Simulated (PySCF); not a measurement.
# NiP2H6 (Ni(PH3)2) at 3 levels

Aim: a comparison of 3 runs (M06-2X/6-31G*) of NiP2H6 (Ni(PH3)2). The setting varied is the integral approximation. The job is set up through a Python script.

Program for the calculation: PySCF 2.14.0.

3 further runs of the same task are left out: 2 that didn't finish, 1 set aside as unsound or not needed.

## Step 1: The structure to begin with

NiP2H6: 9 atoms, total charge 0, spin state singlet. As SMILES, `[PH3]->[Ni]<-[PH3]`. The shape comes from GFN2-xTB, which is rough for such elements, and wasn't checked as a minimum.

Bond lengths: Ni1–P2 2.132 Å, Ni1–P6 2.133 Å, P2–H3 1.393 Å, P2–H4 1.392 Å, P2–H5 1.393 Å, P6–H7 1.395 Å, P6–H8 1.391 Å, P6–H9 1.391 Å. Some angles: P2–Ni1–P6 149.2°, Ni1–P2–H3 122.6°, Ni1–P2–H4 122.3°, Ni1–P2–H5 123.6°, Ni1–P6–H7 125.5°, Ni1–P6–H8 121.4°, Ni1–P6–H9 121.5°, H3–P2–H4 93.5°, H3–P2–H5 93.2°, H4–P2–H5 93.4°.

## Step 2: A single-point energy at M06-2X/6-31G(d) (density fitting with def2-universal-jkfit, spherical functions) (run 1)

run.py reads:

```python
from pyscf import gto, dft

mol = gto.Mole()
mol.atom = [
    ('Ni', (0.619610, 0.193150, 0.001530)),
    ('P', (0.071330, 0.012660, 2.053610)),
    ('H', (0.615620, -0.956410, 2.892990)),
    ('H', (-1.234800, -0.252170, 2.453880)),
    ('H', (0.239800, 1.030960, 2.988980)),
    ('P', (0.085430, 0.038460, -2.057510)),
    ('H', (0.946740, 0.244350, -3.134780)),
    ('H', (-0.917850, 0.829760, -2.608430)),
    ('H', (-0.425870, -1.140750, -2.590280)),
]
mol.verbose = 3
mol.basis = '6-31g*'
mol.charge = 0
mol.max_memory = 1860
mol.build()

myscf = dft.RKS(mol, xc='m06-2x')
myscf = myscf.density_fit(auxbasis='def2-universal-jkfit')
myscf.conv_tol = 1e-10
myscf.grids.level = 4
myscf.kernel()
if not myscf.converged:
    myscf = myscf.newton().run(myscf.mo_coeff, myscf.mo_occ)

energy = myscf.e_tot
print('E = %.10f Eh' % energy)
```

Run with:

```sh
OMP_NUM_THREADS=1 python run.py
```

The log of the run:

```text
converged SCF energy = -2194.09355075524
E = -2194.0935507552 Eh
```

Run time: 48 s. Hardware: 1 thread of Arm Neoverse V1, shared host; peak memory 0.4 GiB.

## Step 3: The energy at M06-2X/6-31G(d) (density fitting, spherical functions) (run 2)

calc.py reads:

```python
from pyscf import gto, dft
from pyscf import df

mol = gto.Mole()
mol.atom = '''
Ni       0.619610       0.193150       0.001530
P        0.071330       0.012660       2.053610
H        0.615620      -0.956410       2.892990
H       -1.234800      -0.252170       2.453880
H        0.239800       1.030960       2.988980
P        0.085430       0.038460      -2.057510
H        0.946740       0.244350      -3.134780
H       -0.917850       0.829760      -2.608430
H       -0.425870      -1.140750      -2.590280
'''
mol.charge = 0
mol.verbose = 3
mol.basis = '6-31g*'
mol.max_memory = 1860
mol.build()

mf = dft.RKS(mol, xc='m06-2x')
mf = mf.density_fit(auxbasis=df.aug_etb(mol, beta=2.0))
mf.grids.level = 4
mf.conv_tol = 1e-10
mf.kernel()
if not mf.converged:
    mf = mf.newton().run(mf.mo_coeff, mf.mo_occ)

e_final = mf.e_tot
print('E(%s) = %.9f' % ('M06-2X', e_final))
```

Run with:

```sh
OMP_NUM_THREADS=1 python calc.py
```

The log of the run:

```text
converged SCF energy = -2194.09410484899
E(M06-2X) = -2194.094104849
```

Wall time 63 s (1 thread of Arm Neoverse V1, shared host); peak memory 0.43 GiB.

## Step 4: A single-point energy at M06-2X/6-31G(d) (spherical functions) (run 3)

start.xyz reads:

```xyz
9

Ni     0.619610     0.193150     0.001530
P      0.071330     0.012660     2.053610
H      0.615620    -0.956410     2.892990
H     -1.234800    -0.252170     2.453880
H      0.239800     1.030960     2.988980
P      0.085430     0.038460    -2.057510
H      0.946740     0.244350    -3.134780
H     -0.917850     0.829760    -2.608430
H     -0.425870    -1.140750    -2.590280
```

run.py reads:

```python
from pyscf import gto, dft

mol = gto.M(
    atom='start.xyz',
    verbose=3,
    charge=0,
    max_memory=1860,
    basis='6-31g*',
)

calc0 = dft.RKS(mol)
calc0.xc = 'm06-2x'
calc0.conv_tol = 1e-10
calc0.grids.level = 4
calc0.kernel()
if not calc0.converged:
    calc0 = calc0.newton().run(calc0.mo_coeff, calc0.mo_occ)

e_final = calc0.e_tot
print('E = %.10f Eh' % e_final)
```

Run with:

```sh
OMP_NUM_THREADS=1 python run.py
```

The log of the run:

```text
converged SCF energy = -2194.0936288442
E = -2194.0936288442 Eh
```

Run time: 57 s. Hardware: 1 thread of Arm Neoverse V1, shared host; peak memory 0.42 GiB.

## Step 5: All runs side by side

| run | level | integral approximation | energy (Eh) | dipole moment (D) | HOMO energy (eV) | LUMO energy (eV) | wall time |
| --- | --- | --- | --- | --- | --- | --- | --- |
| 1 | M06-2X/6-31G* (density fitting with def2-universal-jkfit, spherical functions) | def2-universal-jkfit | -2194.093551 | 0.63 | -5.19 | -0.17 | 48 s |
| 2 | M06-2X/6-31G* (density fitting, spherical functions) | etb | -2194.094105 | 0.64 | -5.18 | -0.16 | 63 s |
| 3 | M06-2X/6-31G* (spherical functions) | none | -2194.093629 | 0.63 | -5.19 | -0.17 | 57 s |

## Step 6: Outcome

```
            quantity           value
 run 3: total energy  -2194.09363 Eh
run 3: dipole moment          0.63 D
  run 3: HOMO energy        -5.19 eV
  run 3: LUMO energy        -0.17 eV
run 3: HOMO–LUMO gap         5.02 eV
```

In words: Over the runs the total energy spans 0.015 eV. All runs together took 2.8 min, the longest 63 s.
